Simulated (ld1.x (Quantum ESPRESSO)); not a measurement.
# Pseudopotential generation for praseodymium: PAW, PBE

Do these settings give a usable potential? It is generated, then checked for transferability, scattering, ghosts and hardness.

The numbers are computed with ld1.x (Quantum ESPRESSO) 7.5 (PBE, scalar-relativistic, spin-unpolarised reference atom).

## (1) Settings

The settings as typed:

```
element                 : praseodymium (Pr, Z = 59)
type                    : PAW
frozen core             : [Kr] 4d10
valence charge          : 13
reference configuration : 4f3 5s2 5p6 5d0 6s1.5 6p0 (charge +0.5)
partial waves           : 5s (bound): rcut 1.90, rcutus 2.15 bohr; 6s (bound): rcut 1.90, rcutus 2.15 bohr; 5p (bound): rcut 2.70, rcutus 2.95 bohr; 6p (bound, empty): rcut 2.70, rcutus 2.95 bohr; 5d (bound, empty): rcut 2.15, rcutus 2.45 bohr; 5d channel at 2 Ry: rcut 2.15, rcutus 2.45 bohr; 4f (bound): rcut 1.25, rcutus 1.55 bohr; 4f channel at 0.7 Ry: rcut 1.25, rcutus 1.55 bohr
local potential         : all-electron potential smoothed inside 2.40 bohr (lloc = -1)
core correction         : not asked for
augmentation charge     : BESSEL, radius 1.20 bohr
```

An earlier all-electron run gives the scale for the radii.

All-electron outer shells of the reference configuration (PBE, scalar-relativistic, ld1.x):

```tsv
shell	level (eV)	outermost node (bohr)	outermost maximum (bohr)
4p	-217.97	0.32	0.60
4d	-113.24	0.30	0.64
5s	-41.81	0.74	1.35
5p	-24.26	0.79	1.53
6s	-5.70	1.81	3.75
5d	-4.56	0.91	2.25
4f	-4.00	–	0.69
6p	-3.15	2.16	4.76
```

## (2) Generating the potential

Input file Pr.in:

```
 &input
   title='Pr', zed=59., rel=1, dft='PBE', iswitch=3,
   config='[Xe] 4f3 5d0 6s1.5 6p0',
   nld=4, rlderiv=3.20, eminld=-5.0, emaxld=5.0, deld=0.02
 /
 &inputp
   pseudotype=3, lpaw=.true., tm=.true., lloc=-1, rcloc=2.40,
   nlcc=.false.,
   which_augfun='BESSEL', rmatch_augfun=1.20,
   file_pseudopw='Pr.UPF', file_wfcaegen='ae.wfc', file_wfcncgen='nc.wfc', file_beta='beta', file_chi='chi', file_wfcusgen='us.wfc'
 /
8
5S  1  0   2.00   0.00  1.90  2.15  0.0
6S  2  0   1.50   0.00  1.90  2.15  0.0
5P  2  1   6.00   0.00  2.70  2.95  0.0
6P  3  1   0.00   0.00  2.70  2.95  0.0
5D  3  2   0.00   0.00  2.15  2.45  0.0
5D  3  2   0.00   2.00  2.15  2.45  0.0
4F  4  3   3.00   0.00  1.25  1.55  0.0
4F  4  3   0.00   0.70  1.25  1.55  0.0
 &test
   configts(1)='4f3 5s2 5p6 5d0 6s1.5 6p0'
 /
```

Started as:

```console
ld1.x < Pr.in > Pr.out
```

What the program wrote to Pr.out (without the banner and most projector matrices):

```text
     Program LD1 v.7.5
     --------------------------- All-electron run ----------------------------

     Pr
     scalar relativistic calculation

     atomic number is 59.00
     dft =PBE   lsd =0 sic =0 latt =0  beta=0.20 tr2=1.0E-14
     Exchange-correlation= PBE
                           (   1   4   3   4   0   0   0)
     mesh =1255 r(mesh) =  99.23220 a.u. xmin = -7.00 dx = 0.01250
     1 Ry =  13.60569312 eV, c = 137.03599908

     n l     nl                  e(Ry)          e(Ha)          e(eV)
     1 0     1S 1( 2.00)     -3073.7378     -1536.8689    -41820.3332
     2 0     2S 1( 2.00)      -494.6551      -247.3276     -6730.1259
     2 1     2P 1( 6.00)      -442.6029      -221.3015     -6021.9193
     3 0     3S 1( 2.00)      -106.8746       -53.4373     -1454.1036
     3 1     3P 1( 6.00)       -90.3909       -45.1954     -1229.8308
     4 0     4S 1( 2.00)       -21.4043       -10.7021      -291.2202
     4 1     4P 1( 6.00)       -16.0204        -8.0102      -217.9682
     3 2     3D 1(10.00)       -67.2598       -33.6299      -915.1160
     5 0     5S 1( 2.00)        -3.0731        -1.5365       -41.8110
     5 1     5P 1( 6.00)        -1.7828        -0.8914       -24.2562
     4 2     4D 1(10.00)        -8.3233        -4.1616      -113.2436
     4 3     4F 1( 3.00)        -0.2937        -0.1469        -3.9960
     5 2     5D 1( 0.00)        -0.3355        -0.1678        -4.5648
     6 0     6S 1( 1.50)        -0.4189        -0.2094        -5.6993
     6 1     6P 1( 0.00)        -0.2312        -0.1156        -3.1452

     final scf error:  8.6E-15 reached in  34 iterations

     Etot =  -18474.500675 Ry,   -9237.250337 Ha, -251358.386778 eV

     Ekin =   19622.448072 Ry,    9811.224036 Ha,  266977.006787 eV
     Encl =  -44810.577210 Ry,  -22405.288605 Ha, -609678.962188 eV
     Eh   =    7145.015101 Ry,    3572.507550 Ha,   97212.882823 eV
     Exc  =    -431.386637 Ry,    -215.693319 Ha,   -5869.314200 eV

     normalization and overlap integrals

     s(1S/1S) =  1.000000  <r> =   0.0241  <r2> =    0.0008  r(max) =   0.0153
     s(2S/2S) =  1.000000  <r> =   0.1031  <r2> =    0.0125  r(max) =   0.0872
     s(2P/2P) =  1.000000  <r> =   0.0905  <r2> =    0.0100  r(max) =   0.0705
     s(3S/3S) =  1.000000  <r> =   0.2723  <r2> =    0.0847  r(max) =   0.2491
     s(3P/3P) =  1.000000  <r> =   0.2704  <r2> =    0.0848  r(max) =   0.2429
     s(4S/4S) =  1.000000  <r> =   0.6225  <r2> =    0.4372  r(max) =   0.5755
     s(4P/4P) =  1.000000  <r> =   0.6594  <r2> =    0.4944  r(max) =   0.6050
     s(3D/3D) =  1.000000  <r> =   0.2475  <r2> =    0.0722  r(max) =   0.2014
     s(5S/5S) =  1.000000  <r> =   1.5077  <r2> =    2.5566  r(max) =   1.3464
     s(5P/5P) =  1.000000  <r> =   1.7653  <r2> =    3.5396  r(max) =   1.5257
     s(4D/4D) =  1.000000  <r> =   0.7273  <r2> =    0.6140  r(max) =   0.6360
     s(4F/4F) =  1.000000  <r> =   1.1911  <r2> =    2.0340  r(max) =   0.6942
     s(5D/5D) =  1.000000  <r> =   3.0811  <r2> =   11.4696  r(max) =   2.2478
     s(6S/6S) =  1.000000  <r> =   4.2723  <r2> =   20.5608  r(max) =   3.7527
     s(6P/6P) =  1.000000  <r> =   5.5544  <r2> =   34.8396  r(max) =   4.7586

     ------------------------ End of All-electron run ------------------------

     --------------------- Generating PAW atomic setup --------------------

      Generating local potential from pseudized AE potential:
      Matching radius rcloc =   2.4000

      Local pseudo, rcloc= 2.393 Estimated cut-off energy=     4.30 Ry

      Computing core charge for PAW:

       r > 1.04 : true rho core
       r < 1.04 : rho core = a sin(br)/r    a=  19.92  b=   2.60

      Integrated core pseudo-charge :  10.18
      Wfc-us  5S rcutus= 2.165  Estimated cut-off energy=    11.42 Ry
      Wfc-us  6S rcutus= 2.165  Estimated cut-off energy=    22.11 Ry
      Wfc-us  5P rcutus= 2.923  Estimated cut-off energy=    10.09 Ry
      Wfc-us  6P rcutus= 2.923  Estimated cut-off energy=    18.83 Ry
      Wfc-us  5D rcutus= 2.453  Estimated cut-off energy=    18.58 Ry
      Wfc-us  5D rcutus= 2.453  Estimated cut-off energy=    30.09 Ry
      Wfc-us  4F rcutus= 1.564  Estimated cut-off energy=    64.39 Ry
      Wfc-us  4F rcutus= 1.564  Estimated cut-off energy=    84.81 Ry

     Required augmentation: BESSEL   radius:    1.200000
     Suggested rho cutoff for augmentation: 106.79 Ry

     Estimated PAW energy = -507.733516 Ryd

     The PAW screened D coefficients
     5.31793     1.90518     0.00000     0.00000     0.00000     0.00000
     0.00000     0.00000
     1.90518     0.67574     0.00000     0.00000     0.00000     0.00000
     0.00000     0.00000
     0.00000     0.00000    -0.11449     0.65594     0.00000     0.00000
     0.00000     0.00000
     0.00000     0.00000     0.65594     0.36565     0.00000     0.00000
     0.00000     0.00000
     0.00000     0.00000     0.00000     0.00000     0.09344     0.11458
     0.00000     0.00000
     0.00000     0.00000     0.00000     0.00000     0.11458     0.09078
     0.00000     0.00000
     0.00000     0.00000     0.00000     0.00000     0.00000     0.00000
    -2.64197    -1.39807
     0.00000     0.00000     0.00000     0.00000     0.00000     0.00000
    -1.39807    -0.76940

     The PAW descreened D coefficients (US)
    -1.63714    -0.64982     0.00000     0.00000     0.00000     0.00000
     0.00000     0.00000
    -0.64982    -0.29706     0.00000     0.00000     0.00000     0.00000
     0.00000     0.00000
     0.00000     0.00000     2.41888    -1.35553     0.00000     0.00000
     0.00000     0.00000
     0.00000     0.00000    -1.35553    -1.78557     0.00000     0.00000
     0.00000     0.00000
     0.00000     0.00000     0.00000     0.00000    -0.11234    -0.23529
     0.00000     0.00000
     0.00000     0.00000     0.00000     0.00000    -0.23529    -0.52086
     0.00000     0.00000
     0.00000     0.00000     0.00000     0.00000     0.00000     0.00000
     2.71335     1.94969
     0.00000     0.00000     0.00000     0.00000     0.00000     0.00000
     1.94969     1.34829

     ------------------- End of pseudopotential generation -------------------

     [... the all-electron block is printed once more ...]


     Computing logarithmic derivative in   3.20988
     Computing logarithmic derivative in   3.20988
     Computing the partial wave expansion
     R is outside the sphere for l=    0 j= 0.00
     R is outside the sphere for l=    0 j= 0.00
     R is outside the sphere for l=    1 j= 0.00
     R is outside the sphere for l=    1 j= 0.00
     R is outside the sphere for l=    2 j= 0.00
     R is outside the sphere for l=    2 j= 0.00
     R is outside the sphere for l=    3 j= 0.00
     R is outside the sphere for l=    3 j= 0.00

     ---------------------- Testing the pseudopotential ----------------------

     Pr
     scalar relativistic calculation

     atomic number is 59.00   valence charge is 13.00
     dft = SLA  PW   PBX  PBC   lsd =0 sic =0 latt =0  beta=0.20 tr2=1.0E-14
     mesh =1255 r(mesh) =  99.23220 xmin = -7.00 dx = 0.01250

     n l     nl             e AE (Ry)        e PS (Ry)    De AE-PS (Ry)
     4 3     4F   1( 3.00)       -0.29370       -0.29383        0.00012
     1 0     5S   1( 2.00)       -3.07305       -3.07308        0.00003
     2 1     5P   1( 6.00)       -1.78280       -1.78286        0.00006
     3 2     5D   1( 0.00)       -0.33551       -0.33552        0.00002
     2 0     6S   1( 1.50)       -0.41889       -0.41889        0.00001
     3 1     6P   1( 0.00)       -0.23117       -0.23117       -0.00001

     eps = 3.8E-15  iter = 11

     Etot =  -18474.500675 Ry,   -9237.250337 Ha, -251358.386778 eV
     Etotps =  -507.733512 Ry,    -253.866756 Ha,   -6908.066348 eV

     Ekin =     180.887906 Ry,      90.443953 Ha,    2461.105338 eV
     Encl =    -336.563935 Ry,    -168.281968 Ha,   -4579.185620 eV
     Ehrt =      79.328956 Ry,      39.664478 Ha,    1079.325433 eV
     Ecxc =    -431.386438 Ry,    -215.693219 Ha,   -5869.311499 eV

     ---------------------- End of pseudopotential test ----------------------
```

It took 1.9 s on 1 thread of Neoverse-V2, shared host. (Generation and the later configuration tests together.)

All-electron and pseudo partial waves u(r) = r·R(r), from the program's wave files:

```
r (bohr)    5d AE   5d PS    6s AE    6s PS
   0.148   0.1615  0.0012  -0.0645  -0.1221
   0.295  -0.0078  0.0095  -0.0181  -0.2326
   0.443  -0.2117  0.0308   0.1533  -0.3235
   0.590  -0.2472  0.0680   0.1206  -0.3868
   0.738  -0.1588  0.1220  -0.0207  -0.4198
   0.885  -0.0203  0.1894  -0.1562  -0.4215
   1.033   0.1251  0.2661  -0.2400  -0.3949
   1.180   0.2545  0.3444  -0.2649  -0.3448
   1.328   0.3624  0.4187  -0.2419  -0.2766
   1.475   0.4460  0.4824  -0.1857  -0.1970
   1.623   0.5083  0.5328  -0.1089  -0.1104
   1.770   0.5512  0.5677  -0.0230  -0.0221
   1.918   0.5788  0.5889   0.0651   0.0657
   2.065   0.5937  0.5987   0.1493   0.1494
   2.213   0.5989  0.6004   0.2274   0.2274
   2.360   0.5967  0.5968   0.2966   0.2966
   2.508   0.5889  0.5889   0.3572   0.3572
   2.655   0.5770  0.5770   0.4081   0.4081
   2.802   0.5623  0.5623   0.4503   0.4503
   2.950   0.5454  0.5454   0.4845   0.4845
   3.098   0.5271  0.5271   0.5110   0.5110
   3.245   0.5082  0.5082   0.5306   0.5306
   3.393   0.4886  0.4886   0.5442   0.5442
   3.540   0.4690  0.4690   0.5523   0.5523
   3.688   0.4493  0.4493   0.5557   0.5557
   3.835   0.4298  0.4298   0.5550   0.5550
```

## (3) Testing the new file in other configurations

Input file Pr.test.in:

```
 &input
   title='Pr', zed=59., rel=1, dft='PBE', iswitch=2,
   config='[Xe] 4f3 5d0 6s1.5 6p0'
 /
 &test
   file_pseudo='Pr.UPF', nconf=8,
   configts(1)='4f3 5s2 5p6 5d0 6s1.5 6p0',
   configts(2)='4f3 5s2 5p6 5d0 6s2 6p0',
   configts(3)='4f3 5s2 5p6 5d0 6s1 6p0',
   configts(4)='4f3 5s2 5p6 5d0 6s0 6p0',
   configts(5)='4f3 5s1 5p6 5d0 6s2 6p0',
   configts(6)='4f3 5s2 5p6 5d0.5 6s1.5 6p0',
   configts(7)='4f3 5s2 5p5 5d0 6s2 6p0',
   configts(8)='4f3 5s2 5p6 5d1 6s0 6p0'
 /
```

Started as:

```console
ld1.x < Pr.test.in > Pr.test.out
```

Pr.test.out, the pseudopotential blocks:

```text
     ---------------------- Testing the pseudopotential ----------------------

     Pr
     scalar relativistic calculation

     atomic number is 59.00   valence charge is 13.00
     dft =SLA  PW   PBX  PBC   lsd =0 sic =0 latt =0  beta=0.20 tr2=1.0E-14
     mesh =1255 r(mesh) =  99.23220 xmin = -7.00 dx = 0.01250

     n l     nl             e AE (Ry)        e PS (Ry)    De AE-PS (Ry)
     4 3     4F   1( 3.00)       -0.29370       -0.29383        0.00012
     1 0     5S   1( 2.00)       -3.07305       -3.07308        0.00003
     2 1     5P   1( 6.00)       -1.78280       -1.78286        0.00006
     3 2     5D   1( 0.00)       -0.33551       -0.33552        0.00002
     2 0     6S   1( 1.50)       -0.41889       -0.41889        0.00001
     3 1     6P   1( 0.00)       -0.23117       -0.23117       -0.00001

     eps = 3.8E-15  iter = 11

     Etot =  -18474.500674 Ry,   -9237.250337 Ha, -251358.386777 eV
     Etotps =  -507.733512 Ry,    -253.866756 Ha,   -6908.066348 eV

     Ekin =     180.887906 Ry,      90.443953 Ha,    2461.105338 eV
     Encl =    -336.563935 Ry,    -168.281968 Ha,   -4579.185620 eV
     Ehrt =      79.328956 Ry,      39.664478 Ha,    1079.325433 eV
     Ecxc =    -431.386438 Ry,    -215.693219 Ha,   -5869.311499 eV

     ---------------------- End of pseudopotential test ----------------------

     ---------------------- Testing the pseudopotential ----------------------

     Pr
     [...]
     n l     nl             e AE (Ry)        e PS (Ry)    De AE-PS (Ry)
     4 3     4F   1( 3.00)       -0.09188       -0.08927       -0.00262
     1 0     5S   1( 2.00)       -2.86836       -2.86841        0.00005
     2 1     5P   1( 6.00)       -1.57816       -1.57724       -0.00092
     3 2     5D   1( 0.00)       -0.14869       -0.14874        0.00005
     2 0     6S   1( 2.00)       -0.25442       -0.25458        0.00016
     3 1     6P   1( 0.00)       -0.09148       -0.09186        0.00038

     eps = 6.1E-15  iter = 17

     Etot =  -18474.668431 Ry,   -9237.334216 Ha, -251360.669226 eV
     Etotps =  -507.901381 Ry,    -253.950690 Ha,   -6910.350322 eV
     dEtot_ae =      -0.167757 Ry
     dEtot_ps =      -0.167869 Ry,   Delta E=       0.000112 Ry

     [...]
     ---------------------- End of pseudopotential test ----------------------

     ---------------------- Testing the pseudopotential ----------------------

     Pr
     [...]
     n l     nl             e AE (Ry)        e PS (Ry)    De AE-PS (Ry)
     4 3     4F   1( 3.00)       -0.51664       -0.51857        0.00193
     1 0     5S   1( 2.00)       -3.29890       -3.29908        0.00018
     2 1     5P   1( 6.00)       -2.00786       -2.00864        0.00077
     3 2     5D   1( 0.00)       -0.53977       -0.53985        0.00008
     2 0     6S   1( 1.00)       -0.59394       -0.59388       -0.00006
     3 1     6P   1( 0.00)       -0.38207       -0.38172       -0.00035

     eps = 1.9E-15  iter = 18

     Etot =  -18474.247966 Ry,   -9237.123983 Ha, -251354.948500 eV
     Etotps =  -507.480731 Ry,    -253.740366 Ha,   -6904.627095 eV
     dEtot_ae =       0.252709 Ry
     dEtot_ps =       0.252780 Ry,   Delta E=      -0.000072 Ry

     [...]
     ---------------------- End of pseudopotential test ----------------------

     ---------------------- Testing the pseudopotential ----------------------

     Pr
     [...]
     n l     nl             e AE (Ry)        e PS (Ry)    De AE-PS (Ry)
     4 3     4F   1( 3.00)       -1.01718       -1.02159        0.00441
     1 0     5S   1( 2.00)       -3.80489       -3.80564        0.00075
     2 1     5P   1( 6.00)       -2.50940       -2.51137        0.00197
     3 2     5D   1( 0.00)       -0.99255       -0.99295        0.00040
     2 0     6S   1( 0.00)       -0.96939       -0.96933       -0.00006
     3 1     6P   1( 0.00)       -0.69991       -0.69885       -0.00106

     eps = 6.4E-15  iter = 15

     Etot =  -18473.466989 Ry,   -9236.733495 Ha, -251344.322773 eV
     Etotps =  -506.699570 Ry,    -253.349785 Ha,   -6893.998848 eV
     dEtot_ae =       1.033685 Ry
     dEtot_ps =       1.033942 Ry,   Delta E=      -0.000257 Ry

     [...]
     ---------------------- End of pseudopotential test ----------------------
```

4 tests gave no usable energy difference (4f3 5s1 5p6 5d0 6s2 6p0; 4f3 5s2 5p6 5d0.5 6s1.5 6p0; 4f3 5s2 5p5 5d0 6s2 6p0; 4f3 5s2 5p6 5d1 6s0 6p0); the test run stopped with "negative rho".

Energies count from the reference configuration 4f3 5s2 5p6 5d0 6s1.5 6p0; the error is all-electron less pseudo.

| valence configuration | charge | ΔE all-electron (eV) | error AE − PS (meV) |
| --- | --- | --- | --- |
| 4f3 5s2 5p6 5d0 6s2 6p0 | 0 | -2.282 | +1.5 |
| 4f3 5s2 5p6 5d0 6s1 6p0 | +1 | 3.438 | -1.0 |
| 4f3 5s2 5p6 5d0 6s0 6p0 | +2 | 14.064 | -3.5 |

## (4) Does it scatter like the atom?

Taken from the files of the generation run. The phase is arctan(r·u′/u) with u = r·R, unwrapped, with energies in Ry. A pole is an energy at which the radial function vanishes at the test radius. The pseudo phase is shifted by a multiple of π to meet the all-electron one at the reference energy. Levels narrower than the energy grid can be missing from the poles. Left out: p, d, where the overlap operator is not positive , so their phases aren't trusted. The last column is the largest difference on the grid between −1 and +1 Ry.

| channel | radius (bohr) | reference (Ry) | poles AE | poles PS | window around the reference with phases within 0.05 rad (Ry) | largest difference near zero (rad) |
| --- | --- | --- | --- | --- | --- | --- |
| s | 3.21 | -0.42 | -3.02, 1.98 | -3.02, 1.66, 4.43 | below 1.9 | 0.017 |
| f | 3.21 | -0.29 | -0.24, 2.76 | -0.24, 2.77 | below 4.5 | 0.005 |

Phases (rad) along the scan:

| E (Ry) | s AE | s PS | f AE | f PS |
| --- | --- | --- | --- | --- |
| -5.00 | 1.411 | 1.411 | 1.435 | 1.435 |
| -4.48 | 1.397 | 1.397 | 1.428 | 1.428 |
| -3.96 | 1.377 | 1.376 | 1.420 | 1.420 |
| -3.44 | 1.325 | 1.325 | 1.410 | 1.410 |
| -2.92 | -1.683 | -1.683 | 1.397 | 1.397 |
| -2.40 | -1.781 | -1.782 | 1.381 | 1.381 |
| -1.88 | -1.836 | -1.837 | 1.360 | 1.360 |
| -1.36 | -1.917 | -1.918 | 1.328 | 1.328 |
| -0.84 | -2.087 | -2.087 | 1.270 | 1.270 |
| -0.32 | -2.664 | -2.664 | -0.274 | -0.279 |
| 0.20 | -4.013 | -4.023 | -1.942 | -1.942 |
| 0.72 | -4.463 | -4.477 | -2.283 | -2.283 |
| 1.24 | -4.611 | -4.633 | -3.613 | -3.613 |
| 1.76 | -4.688 | -4.730 | -4.416 | -4.415 |
| 2.28 | -4.742 | -4.850 | -4.619 | -4.619 |
| 2.80 | -4.790 | -5.682 | -4.719 | -4.717 |
| 3.32 | -4.843 | -7.659 | -4.795 | -4.792 |
| 3.84 | -4.919 | -7.794 | -4.886 | -4.878 |
| 4.36 | -5.068 | -7.849 | -5.065 | -5.035 |
| 4.88 | -5.586 | -7.885 | -5.904 | -5.641 |

## (5) Cutoff and ghost test in a Bessel basis

A separate test, outside the generator: the pseudo-atom's Hamiltonian at the reference potential is diagonalised in spherical Bessel functions j_l(qr) that vanish at 20 bohr, with q² up to the cutoff.

No cutoffs are read. The overlap operator is not positive in p, d (lowest eigenvalue -39.940), so the test is not defined there. The ghost test is not conclusive.

## (6) Summary of results

```
                                                quantity                                                     value
                                                 cutoffs                                            not determined
                                            bound ghosts                                            not determined
                            largest test error (AE − PS)  -3.5 meV, for 4f3 5s2 5p6 5d0 6s0 6p0 (4 tests unsolved)
largest phase difference near zero energy, channels read                                                 0.017 rad
         lowest eigenvalue of the overlap (Bessel basis)                                               -39.940 (d)
```

**Reading.** The overlap operator is not positive definite in p, d, so a plane-wave run would break down once the basis is large enough. By total energies transferability is very good where solved: the largest error is 3.5 meV on 14.1 eV, for 4f3 5s2 5p6 5d0 6s0 6p0. The test run broke off, so later configurations gave nothing; the verdict rests on few tests. No cutoffs are read. Ghosts could not be judged. Near zero energy the phases of the channels with partial waves that could be evaluated agree within 0.017 rad. All of this concerns the isolated atom, not yet a solid.
